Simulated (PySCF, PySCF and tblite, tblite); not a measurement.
# C6H12O2: conformers and averaged spectra

Aim: find the conformers of C6H12O2 (`COC1CCOCC1`), weigh them, and average their properties.

Computed with tblite 0.8.0 (tight binding) and PySCF 2.14.0 (DFT, with response routines of our own); each step states its level. Atoms count from 0 throughout.

### Step 1. The molecule as given

20 atoms, charge 0, multiplicity 1; geometry from: MMFF94s geometry.

Bonds of the start (Å): C0–H10 1.09, C0–H8 1.09, C0–H9 1.10, C0–O1 1.44, C2–C3 1.54, C2–C7 1.52, C2–H11 1.09, C3–C4 1.53, C3–H12 1.08, C3–H13 1.09, C4–H14 1.10, C4–H15 1.10, C4–O5 1.43, C6–C7 1.52, C6–H16 1.09, C6–H17 1.10, C7–H18 1.10, C7–H19 1.10, O1–C2 1.43, O5–C6 1.43.

### Step 2. GFN2-xTB relaxation, conformer 1

Job settings and geometry (Å):

```
{"job": {"xc": "GFN2-xTB", "basis": "xTB", "kind": "relax"}, "charge": 0, "multiplicity": 1}
C      2.750700    -0.306800    -0.264200
O      1.637300     0.567400    -0.513500
C      0.485900     0.236100     0.263300
C     -0.469200     1.445800     0.176700
C     -1.792300     1.116100     0.867100
O     -2.391700    -0.041800     0.275500
C     -1.566800    -1.197000     0.412900
C     -0.221400    -1.002300    -0.272600
H      2.536600    -1.316000    -0.626300
H      2.986500    -0.330000     0.806300
H      3.603000     0.080500    -0.812900
H      0.759600     0.083300     1.310600
H     -0.647400     1.693600    -0.858600
H      0.000900     2.318300     0.639900
H     -2.491500     1.960300     0.731200
H     -1.665700     0.960900     1.949200
H     -2.101000    -2.038500    -0.031700
H     -1.436700    -1.432200     1.481200
H     -0.380300    -0.890000    -1.351900
H      0.398300    -1.897000    -0.135300
```

Command:

```bash
> OMP_NUM_THREADS=1 python ens_run.py task.json out
```

This one command runs the whole study; its stages follow in the order run.

The program printed:

```text
step      E/eV     max force
  0    -737.34988    1.027
  1    -737.38982    0.326
  2    -737.39917    0.279
  3    -737.41140    0.306
  4    -737.41973    0.264
  5    -737.42382    0.123
  6    -737.42552    0.085
  7    -737.42658    0.090
  8    -737.42731    0.082
  9    -737.42785    0.052
 10    -737.42833    0.054
 11    -737.42882    0.073
 12    -737.42927    0.065
 13    -737.42961    0.038
 14    -737.42961    0.038
 15    -737.42975    0.033
 16    -737.43004    0.033
 17    -737.43012    0.031
 18    -737.43031    0.024
 19    -737.43042    0.025
 20    -737.43057    0.035
 21    -737.43071    0.034
 22    -737.43085    0.028
 23    -737.43097    0.029
 24    -737.43108    0.024
 25    -737.43118    0.023
 26    -737.43126    0.020
 27    -737.43133    0.018
 28    -737.43140    0.020
 29    -737.43147    0.023
 30    -737.43152    0.021
 31    -737.43155    0.018
 32    -737.43158    0.016
 33    -737.43162    0.018
 34    -737.43165    0.017
 35    -737.43169    0.014
 36    -737.43173    0.017
 37    -737.43178    0.023
 38    -737.43185    0.022
 39    -737.43192    0.019
 40    -737.43197    0.015
 41    -737.43201    0.014
 42    -737.43205    0.018
 43    -737.43209    0.015
 44    -737.43213    0.013
 45    -737.43215    0.010
 46    -737.43216    0.007
 47    -737.43217    0.009
 48    -737.43219    0.009
 49    -737.43220    0.008
 50    -737.43221    0.006
 51    -737.43222    0.006
 52    -737.43223    0.009
 53    -737.43224    0.011
 54    -737.43225    0.008
 55    -737.43226    0.009
 56    -737.43227    0.007
 57    -737.43228    0.006
 58    -737.43228    0.005
 59    -737.43228    0.004
```

Relaxing gained 0.082 eV and moved the atoms by 0.05 Å on average (rms).

**GFN2-xTB relaxation, conformer 2**

Job settings and geometry (Å):

```
{"job": {"xc": "GFN2-xTB", "basis": "xTB", "kind": "relax"}, "charge": 0, "multiplicity": 1}
C      2.395800     0.506200     0.830100
O      1.226800    -0.295600     0.643800
C      0.547800    -0.045100    -0.571100
C     -0.280800    -1.280600    -0.922800
C     -1.452400    -1.452400     0.053100
O     -2.273200    -0.279700     0.037900
C     -1.546200     0.868300     0.493600
C     -0.379300     1.175600    -0.435200
H      3.107200     0.335900     0.021400
H      2.856700     0.223000     1.778800
H      2.120100     1.566400     0.883700
H      1.266600     0.122900    -1.372800
H      0.343400    -2.183300    -0.865400
H     -0.663500    -1.186600    -1.937900
H     -1.118000    -1.651400     1.069800
H     -2.078800    -2.290300    -0.259900
H     -1.206300     0.704400     1.530000
H     -2.243800     1.704900     0.511900
H      0.152900     2.052500    -0.066400
H     -0.780200     1.415600    -1.425500
```

The program printed:

```text
step      E/eV     max force
  0    -737.33060    0.867
  1    -737.36814    0.264
  2    -737.37763    0.258
  3    -737.38848    0.234
  4    -737.39627    0.216
  5    -737.40000    0.125
  6    -737.40139    0.075
  7    -737.40213    0.062
  8    -737.40269    0.047
  9    -737.40307    0.045
 10    -737.40334    0.034
 11    -737.40334    0.034
 12    -737.40346    0.029
 13    -737.40377    0.031
 14    -737.40388    0.032
 15    -737.40414    0.035
 16    -737.40441    0.042
 17    -737.40478    0.043
 18    -737.40512    0.039
 19    -737.40542    0.043
 20    -737.40569    0.040
 21    -737.40600    0.046
 22    -737.40634    0.046
 23    -737.40667    0.040
 24    -737.40691    0.028
 25    -737.40706    0.022
 26    -737.40716    0.026
 27    -737.40727    0.028
 28    -737.40741    0.029
 29    -737.40753    0.022
 30    -737.40763    0.021
 31    -737.40771    0.021
 32    -737.40779    0.017
 33    -737.40787    0.017
 34    -737.40794    0.021
 35    -737.40801    0.021
 36    -737.40811    0.025
 37    -737.40824    0.030
 38    -737.40836    0.026
 39    -737.40845    0.017
 40    -737.40849    0.014
 41    -737.40852    0.013
 42    -737.40856    0.014
 43    -737.40859    0.017
 44    -737.40863    0.019
 45    -737.40868    0.019
 46    -737.40875    0.020
 47    -737.40884    0.021
 48    -737.40891    0.021
 49    -737.40898    0.020
 50    -737.40906    0.023
 51    -737.40915    0.022
 52    -737.40920    0.014
 53    -737.40923    0.012
 54    -737.40926    0.011
 55    -737.40928    0.014
 56    -737.40933    0.017
 57    -737.40938    0.015
 58    -737.40942    0.017
 59    -737.40945    0.016
 60    -737.40949    0.016
 61    -737.40953    0.016
 62    -737.40957    0.014
 63    -737.40959    0.010
 64    -737.40962    0.012
 65    -737.40963    0.010
 66    -737.40965    0.010
 67    -737.40967    0.010
 68    -737.40969    0.012
 69    -737.40972    0.016
 70    -737.40976    0.015
 71    -737.40979    0.014
 72    -737.40982    0.012
 73    -737.40985    0.012
 74    -737.40988    0.015
 75    -737.40992    0.016
 76    -737.40996    0.012
 77    -737.40999    0.012
 78    -737.41002    0.012
 79    -737.41004    0.012
 80    -737.41006    0.011
 81    -737.41009    0.012
 82    -737.41012    0.011
 83    -737.41014    0.012
 84    -737.41016    0.011
 85    -737.41017    0.009
 86    -737.41019    0.011
 87    -737.41021    0.009
 88    -737.41022    0.006
 89    -737.41022    0.006
 90    -737.41023    0.006
 91    -737.41024    0.007
 92    -737.41024    0.005
 93    -737.41024    0.004
 94    -737.41025    0.004
 95    -737.41025    0.003
```

Gain 0.080 eV; displacement 0.10 Å root mean square.

### Step 3. GFN2-xTB relaxation, conformer 3

Job settings and geometry (Å):

```
{"job": {"xc": "GFN2-xTB", "basis": "xTB", "kind": "relax"}, "charge": 0, "multiplicity": 1}
C      2.590600    -0.057500     0.330500
O      1.804600     0.009400    -0.867200
C      0.398400     0.017800    -0.700200
C     -0.172100    -1.246600    -0.082400
C     -1.689100    -1.164200     0.018100
O     -2.087000     0.003100     0.732600
C     -1.649400     1.213800     0.101200
C     -0.125000     1.265000     0.030200
H      3.642600    -0.063300     0.045200
H      2.381000    -0.974000     0.894100
H      2.410900     0.820300     0.959300
H      0.002100     0.065200    -1.729900
H      0.224600    -1.376800     0.948500
H      0.142000    -2.135400    -0.650200
H     -2.088200    -2.025300     0.543000
H     -2.148100    -1.143800    -0.973200
H     -2.018700     2.052800     0.706400
H     -2.107800     1.281200    -0.888900
H      0.271800     1.294000     1.050400
H      0.211700     2.174800    -0.470300
```

The program printed:

```text
step      E/eV     max force
  0    -737.31444    1.217
  1    -737.35415    0.306
  2    -737.36444    0.277
  3    -737.38039    0.297
  4    -737.38995    0.209
  5    -737.39473    0.135
  6    -737.39647    0.075
  7    -737.39748    0.068
  8    -737.39818    0.048
  9    -737.39872    0.053
 10    -737.39919    0.051
 11    -737.39967    0.061
 12    -737.40017    0.054
 13    -737.40069    0.064
 14    -737.40120    0.075
 15    -737.40167    0.058
 16    -737.40210    0.051
 17    -737.40258    0.054
 18    -737.40321    0.071
 19    -737.40402    0.084
 20    -737.40488    0.089
 21    -737.40560    0.070
 22    -737.40613    0.051
 23    -737.40656    0.057
 24    -737.40694    0.049
 25    -737.40728    0.039
 26    -737.40728    0.039
 27    -737.40741    0.030
 28    -737.40764    0.030
 29    -737.40772    0.035
 30    -737.40794    0.034
 31    -737.40807    0.027
 32    -737.40820    0.028
 33    -737.40830    0.022
 34    -737.40835    0.016
 35    -737.40839    0.014
 36    -737.40843    0.015
 37    -737.40846    0.014
 38    -737.40849    0.010
 39    -737.40851    0.009
 40    -737.40852    0.009
 41    -737.40854    0.012
 42    -737.40856    0.011
 43    -737.40858    0.010
 44    -737.40859    0.009
 45    -737.40861    0.012
 46    -737.40864    0.014
 47    -737.40866    0.012
 48    -737.40868    0.009
 49    -737.40870    0.009
 50    -737.40871    0.010
 51    -737.40873    0.008
 52    -737.40874    0.006
 53    -737.40874    0.005
 54    -737.40875    0.006
 55    -737.40875    0.006
 56    -737.40876    0.004
 57    -737.40876    0.004
 58    -737.40877    0.005
 59    -737.40877    0.005
 60    -737.40877    0.005
 61    -737.40878    0.004
 62    -737.40878    0.004
 63    -737.40879    0.004
```

Gain 0.094 eV; displacement 0.07 Å root mean square.

### Step 4. DFT optimisation, start 1: PBE0-D3(BJ)/def2-SVP

Job settings and geometry (Å):

```
{"job": {"kind": "geom", "xc": "PBE0", "basis": "def2-SVP", "d3": "d3bj", "grid": 1, "maxiter": 40}, "charge": 0, "multiplicity": 1}
C      2.749085    -0.291361    -0.246704
O      1.654580     0.558603    -0.471718
C      0.483791     0.229635     0.250037
C     -0.460532     1.429442     0.158715
C     -1.782710     1.105082     0.853726
O     -2.395883    -0.040865     0.312603
C     -1.575466    -1.177512     0.429643
C     -0.241920    -1.006274    -0.299928
H      2.582783    -1.296005    -0.651364
H      2.973895    -0.373957     0.824444
H      3.595972     0.161948    -0.758780
H      0.747391     0.047804     1.308218
H     -0.638473     1.643991    -0.895352
H      0.002394     2.303070     0.616514
H     -2.499669     1.917369     0.720713
H     -1.605344     0.958389     1.931945
H     -2.147664    -2.003095     0.001518
H     -1.384055    -1.391550     1.494446
H     -0.422753    -0.857704    -1.365764
H      0.359430    -1.906332    -0.165892
```

The program printed:

```text
step      E/eV     max force
  0    -10492.08761   0.8964
  1    -10492.12566   0.1743
  2    -10492.12727   0.0099
```

Run time: 41 s. Hardware: 1 thread of Arm Neoverse V1, shared host; peak memory 0.71 GiB.

Relaxing gained 0.040 eV and moved the atoms by 0.02 Å on average (rms).

### Step 5. DFT optimisation, start 2: PBE0-D3(BJ)/def2-SVP

Job settings and geometry (Å):

```
{"job": {"kind": "geom", "xc": "PBE0", "basis": "def2-SVP", "d3": "d3bj", "grid": 1, "maxiter": 40}, "charge": 0, "multiplicity": 1}
C      2.322689     0.508719     0.878832
O      1.233271    -0.332838     0.610988
C      0.551489    -0.060021    -0.600319
C     -0.298120    -1.289821    -0.937626
C     -1.439813    -1.422623     0.071678
O     -2.245854    -0.267350     0.110492
C     -1.499972     0.863941     0.492904
C     -0.375807     1.161368    -0.500629
H      3.038646     0.506975     0.046954
H      2.804022     0.109806     1.770020
H      2.013134     1.542027     1.072980
H      1.295007     0.108437    -1.399414
H      0.322787    -2.184383    -0.903832
H     -0.706725    -1.172682    -1.942106
H     -1.014010    -1.615979     1.066646
H     -2.105766    -2.243033    -0.203362
H     -1.065311     0.704183     1.491550
H     -2.210106     1.692525     0.537402
H      0.176007     2.045443    -0.179870
H     -0.800717     1.355986    -1.486322
```

The program printed:

```text
step      E/eV     max force
  0    -10492.09816   0.8991
  1    -10492.13564   0.1419
  2    -10492.13652   0.0098
```

It took 41 s on 1 thread of Arm Neoverse V1, shared host; peak memory 0.72 GiB.

Relaxing gained 0.038 eV and moved the atoms by 0.03 Å on average (rms).

### Step 6. DFT optimisation, start 3: PBE0-D3(BJ)/def2-SVP

Job settings and geometry (Å):

```
{"job": {"kind": "geom", "xc": "PBE0", "basis": "def2-SVP", "d3": "d3bj", "grid": 1, "maxiter": 40}, "charge": 0, "multiplicity": 1}
C      2.606479    -0.054029     0.280735
O      1.797484     0.004636    -0.869976
C      0.395638     0.020677    -0.680895
C     -0.171188    -1.238905    -0.012677
C     -1.698310    -1.140175    -0.000074
O     -2.144372     0.009754     0.679502
C     -1.659170     1.193790     0.091556
C     -0.129689     1.242068     0.084898
H      3.631411    -0.056876    -0.086496
H      2.435004    -0.967032     0.859581
H      2.465153     0.816490     0.928941
H      0.018566     0.067408    -1.711764
H      0.182690    -1.306203     1.017415
H      0.143191    -2.130793    -0.555534
H     -2.138039    -1.987220     0.530709
H     -2.074610    -1.133296    -1.035673
H     -2.071116     2.010646     0.687783
H     -2.034206     1.280537    -0.940856
H      0.224996     1.216523     1.116581
H      0.214940     2.162679    -0.386793
```

The program printed:

```text
step      E/eV     max force
  0    -10491.99730   0.9079
  1    -10492.03779   0.1988
  2    -10492.03977   0.0119
```

It took 41 s on 1 thread of Arm Neoverse V1, shared host; peak memory 0.72 GiB.

The energy fell by 0.042 eV, and the atoms moved 0.04 Å (root mean square).

### Step 7. Shieldings, conformer 1: PBE0/pcSseg-1

Job settings and geometry (Å):

```
{"job": {"xc": "PBE0", "basis": "pcSseg-1", "kind": "nmr", "pop": true}, "charge": 0, "multiplicity": 1}
C      2.726703    -0.285338    -0.262275
O      1.642203     0.563804    -0.472300
C      0.482718     0.239335     0.246752
C     -0.459283     1.428250     0.174388
C     -1.785189     1.103496     0.844046
O     -2.382230    -0.039698     0.292067
C     -1.572920    -1.176590     0.420824
C     -0.231647    -1.003936    -0.278652
H      2.560021    -1.306111    -0.656016
H      2.979346    -0.373372     0.813466
H      3.591955     0.143416    -0.787074
H      0.749178     0.062649     1.313756
H     -0.629287     1.668923    -0.887752
H      0.009930     2.308367     0.641636
H     -2.501191     1.929061     0.719302
H     -1.630579     0.962130     1.935580
H     -2.134285    -2.018897    -0.009714
H     -1.406061    -1.406645     1.495618
H     -0.392379    -0.877427    -1.362189
H      0.377850    -1.910739    -0.134441
```

The program printed:

```text
coarse grid: 16128 points
cycle   1  E = -385.6249278196  dE =  1.070e+00  |g| = 7.301e-01  |ddm| = 3.809e+00
cycle   2  E = -385.5246756569  dE =  1.003e-01  |g| = 1.054e+00  |ddm| = 1.705e+00
cycle   3  E = -385.7248868994  dE = -2.002e-01  |g| = 9.355e-02  |ddm| = 1.125e+00
cycle   4  E = -385.7262990437  dE = -1.412e-03  |g| = 3.877e-02  |ddm| = 8.386e-02
cycle   5  E = -385.7266423392  dE = -3.433e-04  |g| = 7.056e-03  |ddm| = 3.457e-02
cycle   6  E = -385.7266521282  dE = -9.789e-06  |g| = 1.676e-03  |ddm| = 7.468e-03
final grid: 154128 points
cycle   7  E = -385.7988350115  dE = -4.416e-05  |g| = 1.501e-02  |ddm| = 3.299e-02
cycle   8  E = -385.7987879062  dE =  4.711e-05  |g| = 2.211e-02  |ddm| = 2.519e-02
cycle   9  E = -385.7988783776  dE = -9.047e-05  |g| = 1.466e-03  |ddm| = 1.571e-02
cycle  10  E = -385.7988788595  dE = -4.819e-07  |g| = 2.586e-04  |ddm| = 1.755e-03
cycle  11  E = -385.7988788728  dE = -1.331e-08  |g| = 6.637e-05  |ddm| = 3.012e-04
cycle  12  E = -385.7988788736  dE = -8.390e-10  |g| = 2.600e-05  |ddm| = 7.733e-05
converged SCF energy = -385.7988788736

GIAO shielding tensors (ppm)
atom      isotropic    diamagn.    paramagn.     s11        s22        s33       span
  0 C      129.171     243.512    -114.341     93.560    112.029    181.924     88.364
  1 O      291.232     396.689    -105.457    255.370    279.643    338.683     83.314
  2 C      106.819     246.051    -139.232     77.468     88.263    154.727     77.260
  3 C      148.645     247.612     -98.967    142.446    145.042    158.447     16.001
  4 C      116.484     245.288    -128.803     90.186     97.308    161.959     71.773
  5 O      286.766     394.810    -108.044    231.715    296.967    331.617     99.902
  6 C      117.291     245.237    -127.946     90.228     98.145    163.499     73.270
  7 C      152.333     251.418     -99.085    138.642    152.743    165.614     26.971
  8 H       27.816      29.601      -1.785     23.214     26.231     34.004     10.790
  9 H       28.471      28.951      -0.480     24.798     25.830     34.785      9.987
 10 H       27.663      27.622       0.041     23.586     25.142     34.261     10.675
 11 H       28.567      33.381      -4.814     25.858     29.334     30.508      4.651
 12 H       29.836      30.961      -1.125     26.418     28.596     34.494      8.075
 13 H       29.837      30.666      -0.829     25.940     28.093     35.478      9.538
 14 H       27.388      27.659      -0.271     22.591     26.412     33.160     10.569
 15 H       28.124      29.366      -1.242     23.241     27.724     33.407     10.167
 16 H       27.359      28.263      -0.904     22.441     26.549     33.087     10.646
 17 H       28.209      29.841      -1.631     23.217     27.934     33.477     10.261
 18 H       30.203      31.977      -1.774     26.829     28.674     35.106      8.277
 19 H       29.542      32.370      -2.828     24.760     29.347     34.519      9.759
```

Wall time 28 s (1 thread of Arm Neoverse V1, shared host); peak memory 1 GiB.

In short: HOMO -7.29 eV, LUMO 1.39 eV; dipole 1.89 D.

### Step 8. Single-point energy, conformer 1: PBE0/def2-TZVP

Changed since step 7:

```diff
@@ -1,2 +1,2 @@
-{"job": {"xc": "PBE0", "basis": "pcSseg-1", "kind": "nmr", "pop": true}, "charge": 0, "multiplicity": 1}
+{"job": {"xc": "PBE0", "basis": "def2-TZVP", "kind": "sp"}, "charge": 0, "multiplicity": 1}
 C      2.726703    -0.285338    -0.262275
```

The program printed:

```text
coarse grid: 16128 points
cycle   1  E = -385.8918416458  dE =  1.056e+00  |g| = 7.551e-01  |ddm| = 3.157e+00
cycle   2  E = -385.7629115997  dE =  1.289e-01  |g| = 1.140e+00  |ddm| = 2.980e+00
cycle   3  E = -385.9980859354  dE = -2.352e-01  |g| = 1.023e-01  |ddm| = 2.210e+00
cycle   4  E = -385.9997223955  dE = -1.636e-03  |g| = 4.450e-02  |ddm| = 9.410e-02
cycle   5  E = -386.0001594618  dE = -4.371e-04  |g| = 9.019e-03  |ddm| = 4.078e-02
cycle   6  E = -386.0001756401  dE = -1.618e-05  |g| = 2.149e-03  |ddm| = 1.266e-02
cycle   7  E = -386.0001766175  dE = -9.774e-07  |g| = 5.461e-04  |ddm| = 2.297e-03
final grid: 154128 points
cycle   8  E = -385.9886259593  dE = -1.122e-04  |g| = 1.409e-02  |ddm| = 1.048e-01
cycle   9  E = -385.9885861147  dE =  3.984e-05  |g| = 2.059e-02  |ddm| = 2.549e-02
cycle  10  E = -385.9886622618  dE = -7.615e-05  |g| = 1.721e-03  |ddm| = 1.644e-02
cycle  11  E = -385.9886628709  dE = -6.091e-07  |g| = 3.661e-04  |ddm| = 2.926e-03
cycle  12  E = -385.9886629006  dE = -2.969e-08  |g| = 9.234e-05  |ddm| = 6.613e-04
cycle  13  E = -385.9886629023  dE = -1.694e-09  |g| = 2.854e-05  |ddm| = 1.341e-04
cycle  14  E = -385.9886629024  dE = -1.808e-10  |g| = 5.216e-06  |ddm| = 3.068e-05
converged SCF energy = -385.9886629024
```

Run time: 30 s. Hardware: 1 thread of Arm Neoverse V1, shared host; peak memory 1.2 GiB.

Key values: HOMO -7.31 eV, LUMO 1.19 eV; dipole 1.70 D.

(Continued in part 2 of 3.)
